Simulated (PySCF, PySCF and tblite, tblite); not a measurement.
# C6H11NS: a path driven as rotation about a bond, and NMR exchange

How fast is rotation about a bond in C6H11NS (`CN/C(C)=C/C(C)=S`), and when do the exchanging lines merge?

Programs: PySCF 2.14.0 with density-fitted response routines of our own, and tblite 0.8.0. All values are computed, except where a source is named. Atoms count from 0 throughout.

## 1. The molecule as given

19 atoms, charge 0, multiplicity 1; geometry from: force field or distance geometry start.

Bonds of the start (Å): C0–H10 1.10, C0–H8 1.10, C0–H9 1.08, C0–N1 1.45, C2–C3 1.51, C2–C4 1.36, C3–H12 1.11, C3–H13 1.09, C3–H14 1.10, C4–C5 1.49, C4–H15 1.09, C5–C6 1.51, C5–S7 1.69, C6–H16 1.10, C6–H17 1.09, C6–H18 1.09, N1–C2 1.38, N1–H11 1.02.

## 2. GFN2-xTB relaxation, start minimum

Job settings and geometry (Å):

```
{"job": {"xc": "GFN2-xTB", "basis": "xTB", "kind": "relax"}, "charge": 0, "multiplicity": 1}
C      2.811600     0.446400    -0.089500
N      1.794300    -0.589600    -0.061900
C      0.438800    -0.430200     0.126100
C     -0.387600    -1.660800    -0.175700
C     -0.124400     0.716600     0.577500
C     -1.586900     0.976000     0.736700
C     -2.512700     0.705100    -0.426700
S     -2.204400     1.664400     2.150300
H      2.829200     1.006400     0.852200
H      3.787500     0.001500    -0.227800
H      2.612800     1.136800    -0.919400
H      2.049600    -1.436600    -0.568800
H     -1.366600    -1.662600     0.338000
H     -0.533100    -1.778500    -1.248600
H      0.131600    -2.552500     0.198800
H      0.504300     1.554300     0.873600
H     -3.192200    -0.115000    -0.169100
H     -1.956500     0.430000    -1.324900
H     -3.105000     1.597700    -0.648100
```

Launch:

```console
> OMP_NUM_THREADS=1 python ens_run.py task.json out
```

One launch serves the whole session.

Output:

```text
step      E/eV     max force
  0    -668.84805    1.794
  1    -668.93422    0.805
  2    -668.97003    0.598
  3    -668.99102    0.402
  4    -669.00707    0.270
  5    -669.01787    0.238
  6    -669.02913    0.246
  7    -669.03639    0.206
  8    -669.04178    0.171
  9    -669.04649    0.190
 10    -669.05193    0.183
 11    -669.05789    0.187
 12    -669.06327    0.154
 13    -669.06763    0.148
 14    -669.07164    0.164
 15    -669.07637    0.152
 16    -669.08252    0.214
 17    -669.08946    0.235
 18    -669.09587    0.188
 19    -669.10133    0.185
 20    -669.10617    0.163
 21    -669.11112    0.164
 22    -669.11649    0.167
 23    -669.12136    0.145
 24    -669.12518    0.133
 25    -669.12835    0.132
 26    -669.13102    0.116
 27    -669.13330    0.119
 28    -669.13568    0.145
 29    -669.13854    0.141
 30    -669.14182    0.145
 31    -669.14481    0.199
 32    -669.14766    0.121
 33    -669.15042    0.119
 34    -669.15452    0.200
 35    -669.15974    0.223
 36    -669.16418    0.192
 37    -669.16695    0.140
 38    -669.16922    0.167
 39    -669.17184    0.180
 40    -669.17591    0.149
 41    -669.18036    0.083
 42    -669.18168    0.098
 43    -669.18282    0.087
 44    -669.18383    0.090
 45    -669.18519    0.090
 46    -669.18668    0.098
 47    -669.18829    0.138
 48    -669.18974    0.096
 49    -669.19101    0.085
 50    -669.19230    0.080
 51    -669.19370    0.115
 52    -669.19588    0.140
 53    -669.19900    0.146
 54    -669.20322    0.171
 55    -669.20724    0.151
 56    -669.21061    0.324
 57    -669.21389    0.164
 58    -669.21682    0.105
 59    -669.21856    0.107
 60    -669.22003    0.090
 61    -669.22104    0.095
 62    -669.22184    0.123
 63    -669.22272    0.063
 64    -669.22384    0.083
 65    -669.22461    0.083
 66    -669.22563    0.073
 67    -669.22661    0.063
 68    -669.22746    0.080
 69    -669.22815    0.061
 70    -669.22870    0.078
 71    -669.22913    0.052
 72    -669.22949    0.055
 73    -669.22975    0.046
 74    -669.22994    0.037
 75    -669.23011    0.036
 76    -669.23040    0.041
 77    -669.23072    0.044
 78    -669.23097    0.039
 79    -669.23114    0.037
 80    -669.23133    0.034
 81    -669.23158    0.041
 82    -669.23192    0.048
 83    -669.23230    0.056
 84    -669.23272    0.052
 85    -669.23321    0.063
 86    -669.23374    0.056
 87    -669.23425    0.064
 88    -669.23480    0.071
 89    -669.23547    0.067
 90    -669.23617    0.056
 91    -669.23651    0.057
 92    -669.23687    0.050
 93    -669.23709    0.036
 94    -669.23736    0.033
 95    -669.23748    0.030
 96    -669.23775    0.031
 97    -669.23792    0.030
 98    -669.23810    0.029
 99    -669.23829    0.031
100    -669.23853    0.042
101    -669.23882    0.039
102    -669.23912    0.036
103    -669.23942    0.039
104    -669.23975    0.042
105    -669.24002    0.104
106    -669.24047    0.056
107    -669.24080    0.040
108    -669.24104    0.029
109    -669.24111    0.019
110    -669.24124    0.026
111    -669.24133    0.024
112    -669.24144    0.031
113    -669.24156    0.028
114    -669.24171    0.026
115    -669.24184    0.026
116    -669.24196    0.019
117    -669.24206    0.025
118    -669.24216    0.028
119    -669.24227    0.028
120    -669.24239    0.019
121    -669.24249    0.021
122    -669.24257    0.022
123    -669.24264    0.021
124    -669.24272    0.018
125    -669.24278    0.015
126    -669.24283    0.017
127    -669.24286    0.018
128    -669.24290    0.021
129    -669.24295    0.022
130    -669.24300    0.022
131    -669.24306    0.017
132    -669.24312    0.020
133    -669.24317    0.020
134    -669.24324    0.016
135    -669.24329    0.013
136    -669.24331    0.008
137    -669.24332    0.008
138    -669.24333    0.009
139    -669.24334    0.006
140    -669.24335    0.006
141    -669.24335    0.006
142    -669.24336    0.006
143    -669.24337    0.007
144    -669.24338    0.008
145    -669.24339    0.012
146    -669.24341    0.013
147    -669.24342    0.013
148    -669.24344    0.012
149    -669.24346    0.010
150    -669.24347    0.009
151    -669.24348    0.009
152    -669.24349    0.008
153    -669.24350    0.007
154    -669.24351    0.005
155    -669.24351    0.005
156    -669.24352    0.005
157    -669.24352    0.006
158    -669.24353    0.006
159    -669.24354    0.006
160    -669.24354    0.005
161    -669.24355    0.006
162    -669.24355    0.006
163    -669.24356    0.006
164    -669.24356    0.006
165    -669.24357    0.005
166    -669.24358    0.005
167    -669.24358    0.006
168    -669.24360    0.007
169    -669.24361    0.011
170    -669.24362    0.013
171    -669.24364    0.011
172    -669.24365    0.008
173    -669.24366    0.008
174    -669.24367    0.007
175    -669.24368    0.006
176    -669.24369    0.007
177    -669.24369    0.005
178    -669.24369    0.004
179    -669.24370    0.005
180    -669.24370    0.005
181    -669.24371    0.006
182    -669.24371    0.005
183    -669.24372    0.006
184    -669.24372    0.007
185    -669.24373    0.006
186    -669.24374    0.007
187    -669.24374    0.007
188    -669.24375    0.005
189    -669.24376    0.006
190    -669.24376    0.005
191    -669.24377    0.006
192    -669.24377    0.006
193    -669.24377    0.005
194    -669.24378    0.003
195    -669.24378    0.003
```

Relaxing gained 0.396 eV and moved the atoms by 0.71 Å on average (rms).

## 3. Relaxed scan, rotation

Job settings and geometry (Å):

```
{"job": {"xc": "GFN2-xTB", "basis": "xTB", "coordinate": [["t", [1, 2, 4, 5], 0.25], ["t", [1, 2, 4, 15], 0.25], ["t", [3, 2, 4, 5], 0.25], ["t", [3, 2, 4, 15], 0.25]], "kind": "drive"}, "charge": 0, "multiplicity": 1}
C      2.756183     0.359844     0.311366
N      1.765996    -0.611188    -0.076217
C      0.426315    -0.401872    -0.102382
C     -0.370811    -1.588193    -0.550921
C     -0.095345     0.809298     0.261603
C     -1.431003     1.267377     0.319143
C     -2.622967     0.438526    -0.040558
S     -1.695124     2.826301     0.817444
H      2.601171     0.687101     1.342682
H      3.741949    -0.091642     0.233511
H      2.720612     1.237819    -0.338925
H      2.101282    -1.517138    -0.357103
H     -1.062758    -1.903326     0.226583
H     -0.948902    -1.349265    -1.440447
H      0.282674    -2.427053    -0.784758
H      0.611798     1.568780     0.562536
H     -2.692235    -0.443944     0.593979
H     -2.574896     0.115021    -1.079444
H     -3.523742     1.032806     0.094445
```

Output:

```text
point  coordinate     E/eV
  0    -75.700     -669.21260
  1    -61.400     -669.10800
  2    -47.200     -668.91198
  3    -32.900     -668.63068
  4    -18.000     -668.29064
  5     -0.400     -668.00188
  6     17.900     -668.27637
  7     32.700     -668.62560
  8     46.800     -668.86676
  9     60.900     -669.01217
 10     74.900     -669.06427
 11     88.800     -669.00000
```

The highest point is number 5, 27.9 kcal/mol above the first.

## 4. Nudged elastic band, leg 1

The job, as its differences from that of step 3:

```diff
@@ -1,2 +1,2 @@
-{"job": {"xc": "GFN2-xTB", "basis": "xTB", "coordinate": [["t", [1, 2, 4, 5], 0.25], ["t", [1, 2, 4, 15], 0.25], ["t", [3, 2, 4, 5], 0.25], ["t", [3, 2, 4, 15], 0.25]], "kind": "drive"}, "charge": 0, "multiplicity": 1}
+{"job": {"xc": "GFN2-xTB", "basis": "xTB", "kind": "neb"}, "charge": 0, "multiplicity": 1}
 C      2.756183     0.359844     0.311366
```

Output:

```text
image   E - E0 / eV
  0       0.0000
  1       0.0646
  2       0.3411
  3       1.2478
  4       0.5280
  5       0.2116
  6       0.1677
```

The run did not converge, so its numbers are no properties of the molecule.

## 5. Saddle search, leg 1

Job settings and geometry (Å):

```
{"job": {"xc": "GFN2-xTB", "basis": "xTB", "kind": "saddle"}, "charge": 0, "multiplicity": 1}
C      1.981316     0.273488     1.055278
N      1.371416    -0.698692     0.188319
C      0.390068    -0.441691    -0.666095
C     -0.159583    -1.590204    -1.439177
C     -0.144639     0.888232    -0.821997
C     -1.195921     1.382389    -0.101212
C     -1.853826     0.517237     0.936560
S     -1.815109     2.937332    -0.297388
H      1.372544     1.177120     1.050462
H      2.042480    -0.123402     2.069255
H      2.987506     0.521091     0.712532
H      1.718211    -1.647930     0.260063
H      0.065505    -2.549752    -0.973436
H     -1.237149    -1.479641    -1.539750
H      0.263247    -1.587321    -2.445405
H      0.312420     1.506704    -1.577025
H     -1.268160    -0.383191     1.130473
H     -2.847714     0.225371     0.594239
H     -1.982613     1.072862     1.864302
```

Output:

```text
step      E/eV     max force
  0    -668.00188   0.0977
  1    -668.00659   0.1285
  2    -668.00750   0.2390
  3    -668.00934   0.0609
  4    -668.01127   0.0801
  5    -668.01224   0.0864
  6    -668.01313   0.0458
  7    -668.01325   0.0049
  8    -668.01309   0.0352
  9    -668.01328   0.0033
lowest wavenumbers (cm-1): -549.6 76.3 83.2 113.4 127.7 143.7
```

Point group C1; 1 imaginary mode, 550i cm⁻¹, carried by H15, C5. Steps downhill from it reached both ends.

## 6. Shieldings, start: revPBE/pcSseg-1

Job settings and geometry (Å):

```
{"job": {"kind": "nmr", "xc": "revPBE", "basis": "pcSseg-1", "pop": false}, "charge": 0, "multiplicity": 1}
C      2.756183     0.359844     0.311366
N      1.765996    -0.611188    -0.076217
C      0.426315    -0.401872    -0.102382
C     -0.370811    -1.588193    -0.550921
C     -0.095345     0.809298     0.261603
C     -1.431003     1.267377     0.319143
C     -2.622967     0.438526    -0.040558
S     -1.695124     2.826301     0.817444
H      2.601171     0.687101     1.342682
H      3.741949    -0.091642     0.233511
H      2.720612     1.237819    -0.338925
H      2.101282    -1.517138    -0.357103
H     -1.062758    -1.903326     0.226583
H     -0.948902    -1.349265    -1.440447
H      0.282674    -2.427053    -0.784758
H      0.611798     1.568780     0.562536
H     -2.692235    -0.443944     0.593979
H     -2.574896     0.115021    -1.079444
H     -3.523742     1.032806     0.094445
```

Output:

```text
coarse grid: 16024 points
cycle   1  E = -687.7945408245  dE =  7.989e-01  |g| = 6.154e-01  |ddm| = 4.160e+00
cycle   2  E = -686.8276697480  dE =  9.669e-01  |g| = 1.718e+00  |ddm| = 4.929e+00
cycle   3  E = -687.8047563991  dE = -9.771e-01  |g| = 5.784e-01  |ddm| = 4.815e+00
cycle   4  E = -687.8846898499  dE = -7.993e-02  |g| = 3.023e-01  |ddm| = 1.148e+00
cycle   5  E = -687.9137247283  dE = -2.903e-02  |g| = 8.230e-02  |ddm| = 3.798e-01
cycle   6  E = -687.9153480342  dE = -1.623e-03  |g| = 5.008e-02  |ddm| = 1.535e-01
cycle   7  E = -687.9160447635  dE = -6.967e-04  |g| = 1.705e-02  |ddm| = 8.347e-02
cycle   8  E = -687.9161148700  dE = -7.011e-05  |g| = 4.154e-03  |ddm| = 2.035e-02
cycle   9  E = -687.9161190715  dE = -4.202e-06  |g| = 1.281e-03  |ddm| = 5.445e-03
final grid: 149080 points
cycle  10  E = -687.9721000171  dE = -5.119e-05  |g| = 1.842e-02  |ddm| = 7.678e-02
cycle  11  E = -687.9714313449  dE =  6.687e-04  |g| = 4.832e-02  |ddm| = 8.012e-02
cycle  12  E = -687.9721443586  dE = -7.130e-04  |g| = 1.160e-02  |ddm| = 8.007e-02
cycle  13  E = -687.9721915064  dE = -4.715e-05  |g| = 2.111e-03  |ddm| = 1.666e-02
cycle  14  E = -687.9721925350  dE = -1.029e-06  |g| = 8.242e-04  |ddm| = 3.179e-03
cycle  15  E = -687.9721927451  dE = -2.101e-07  |g| = 2.031e-04  |ddm| = 1.309e-03
cycle  16  E = -687.9721927540  dE = -8.897e-09  |g| = 8.761e-05  |ddm| = 2.317e-04
cycle  17  E = -687.9721927560  dE = -2.039e-09  |g| = 1.935e-05  |ddm| = 1.112e-04
cycle  18  E = -687.9721927561  dE = -7.935e-11  |g| = 5.130e-06  |ddm| = 2.865e-05
converged SCF energy = -687.9721927561

GIAO shielding tensors (ppm)
atom      isotropic    diamagn.    paramagn.     s11        s22        s33       span
  0 C      150.142     244.470     -94.328    125.127    145.163    180.136     55.010
  1 N      153.469     326.853    -173.384    117.153    142.273    200.982     83.829
  2 C       41.390     258.054    -216.664    -28.420     18.237    134.352    162.771
  3 C      156.951     251.125     -94.173    141.985    152.106    176.764     34.779
  4 C       65.159     255.830    -190.670     -5.942     74.680    126.740    132.682
  5 C      -38.789     255.637    -294.426   -174.170    -86.172    143.973    318.143
  6 C      143.588     249.232    -105.644    122.737    135.901    172.126     49.389
  7 S     -364.237    1057.064   -1421.301  -1302.943   -156.025    366.258   1669.200
  8 H       28.717      29.529      -0.812     25.155     26.309     34.688      9.533
  9 H       29.025      27.211       1.815     24.769     27.527     34.780     10.011
 10 H       28.723      29.525      -0.802     25.155     26.310     34.703      9.548
 11 H       28.402      35.977      -7.575     20.077     30.893     34.236     14.159
 12 H       28.907      31.512      -2.605     24.812     28.295     33.614      8.802
 13 H       28.906      31.530      -2.624     24.801     28.312     33.605      8.804
 14 H       30.701      31.611      -0.910     26.675     30.760     34.668      7.993
 15 H       24.927      35.781     -10.854     20.458     22.024     32.300     11.842
 16 H       28.925      30.990      -2.065     24.909     29.990     31.876      6.967
 17 H       28.927      30.978      -2.052     24.926     29.969     31.886      6.960
 18 H       28.538      29.036      -0.498     24.442     29.280     31.892      7.450
```

Run time: 38 s. Hardware: 1 thread of AMD EPYC 9R14, shared host; peak memory 0.7 GiB.

In short: HOMO -4.05 eV, LUMO -2.07 eV; dipole 7.35 D.

## 7. Shieldings, saddle of leg 1: revPBE/pcSseg-1

Job settings and geometry (Å):

```
{"job": {"kind": "nmr", "xc": "revPBE", "basis": "pcSseg-1", "pop": false}, "charge": 0, "multiplicity": 1}
C      1.974273     0.295694     1.055417
N      1.364077    -0.698853     0.212983
C      0.398091    -0.453516    -0.661468
C     -0.140034    -1.594505    -1.450853
C     -0.140291     0.874670    -0.823050
C     -1.198694     1.360761    -0.108159
C     -1.860597     0.503921     0.932667
S     -1.818395     2.915659    -0.301548
H      1.477720     1.248379     0.875313
H      1.861307     0.020894     2.105038
H      3.037482     0.387191     0.827006
H      1.698461    -1.648831     0.323925
H      0.243285    -2.556072    -1.112570
H     -1.227571    -1.594720    -1.399052
H      0.121066    -1.459073    -2.501416
H      0.326247     1.497117    -1.569193
H     -1.382248    -0.473460     1.015904
H     -2.911591     0.369105     0.680404
H     -1.822589     1.005639     1.898651
```

Output:

```text
coarse grid: 16024 points
cycle   1  E = -687.7107118858  dE =  8.577e-01  |g| = 6.809e-01  |ddm| = 4.032e+00
cycle   2  E = -683.7851550272  dE =  3.926e+00  |g| = 2.610e+00  |ddm| = 7.474e+00
cycle   3  E = -687.7039230236  dE = -3.919e+00  |g| = 7.051e-01  |ddm| = 7.381e+00
cycle   4  E = -687.8578847377  dE = -1.540e-01  |g| = 1.917e-01  |ddm| = 1.168e+00
cycle   5  E = -687.8546260156  dE =  3.259e-03  |g| = 2.182e-01  |ddm| = 5.414e-01
cycle   6  E = -687.8274096485  dE =  2.722e-02  |g| = 3.186e-01  |ddm| = 8.508e-01
cycle   7  E = -687.8682207489  dE = -4.081e-02  |g| = 3.748e-02  |ddm| = 6.336e-01
cycle   8  E = -687.8686577753  dE = -4.370e-04  |g| = 1.128e-02  |ddm| = 6.853e-02
cycle   9  E = -687.8686825310  dE = -2.476e-05  |g| = 4.486e-03  |ddm| = 1.717e-02
cycle  10  E = -687.8686874372  dE = -4.906e-06  |g| = 1.679e-03  |ddm| = 7.090e-03
final grid: 149080 points
cycle  11  E = -687.9245495348  dE =  9.073e-05  |g| = 2.529e-02  |ddm| = 7.351e-02
cycle  12  E = -687.8373591650  dE =  8.719e-02  |g| = 4.815e-01  |ddm| = 9.658e-01
cycle  13  E = -687.9245578416  dE = -8.720e-02  |g| = 2.787e-02  |ddm| = 9.397e-01
cycle  14  E = -687.9247200414  dE = -1.622e-04  |g| = 1.144e-02  |ddm| = 5.478e-02
cycle  15  E = -687.9247628403  dE = -4.280e-05  |g| = 3.401e-03  |ddm| = 1.804e-02
cycle  16  E = -687.9247672613  dE = -4.421e-06  |g| = 5.597e-04  |ddm| = 6.859e-03
cycle  17  E = -687.9247673669  dE = -1.055e-07  |g| = 1.961e-04  |ddm| = 1.359e-03
cycle  18  E = -687.9247673740  dE = -7.180e-09  |g| = 6.945e-05  |ddm| = 2.130e-04
cycle  19  E = -687.9247673759  dE = -1.821e-09  |g| = 2.237e-05  |ddm| = 1.811e-04
cycle  20  E = -687.9247673760  dE = -1.442e-10  |g| = 6.893e-06  |ddm| = 3.458e-05
converged SCF energy = -687.9247673760

GIAO shielding tensors (ppm)
atom      isotropic    diamagn.    paramagn.     s11        s22        s33       span
  0 C      148.496     246.824     -98.328    124.023    141.592    179.873     55.851
  1 N       99.600     328.087    -228.487     32.613    101.913    164.273    131.659
  2 C        7.159     258.994    -251.834    -87.071    -15.928    124.477    211.548
  3 C      151.515     249.854     -98.338    134.724    138.758    181.064     46.340
  4 C      110.725     254.785    -144.060     61.533    109.796    160.846     99.312
  5 C        1.587     254.664    -253.077   -109.270      8.090    105.941    215.211
  6 C      155.955     251.086     -95.131    141.389    147.520    178.958     37.569
  7 S      -62.481    1056.447   -1118.927   -402.806     -9.082    224.446    627.252
  8 H       27.012      29.999      -2.986     23.239     27.886     29.912      6.673
  9 H       29.015      29.541      -0.526     25.629     26.551     34.864      9.235
 10 H       29.247      27.926       1.321     25.047     26.796     35.897     10.850
 11 H       26.554      34.607      -8.053     18.798     28.911     31.952     13.154
 12 H       29.869      30.764      -0.895     25.396     28.726     35.485     10.088
 13 H       28.477      30.273      -1.796     25.040     28.588     31.802      6.762
 14 H       29.196      28.530       0.666     26.257     26.910     34.420      8.163
 15 H       25.847      33.341      -7.495     22.570     26.633     28.337      5.767
 16 H       30.140      34.766      -4.626     24.213     31.789     34.417     10.204
 17 H       29.357      29.539      -0.182     26.957     27.799     33.314      6.357
 18 H       29.724      30.291      -0.567     27.493     28.348     33.330      5.837
```

Wall time 42 s (1 thread of AMD EPYC 9R14, shared host); peak memory 0.73 GiB.

This run: HOMO -3.42 eV, LUMO -2.95 eV; dipole 10.60 D.

[end of part 1 of 2]
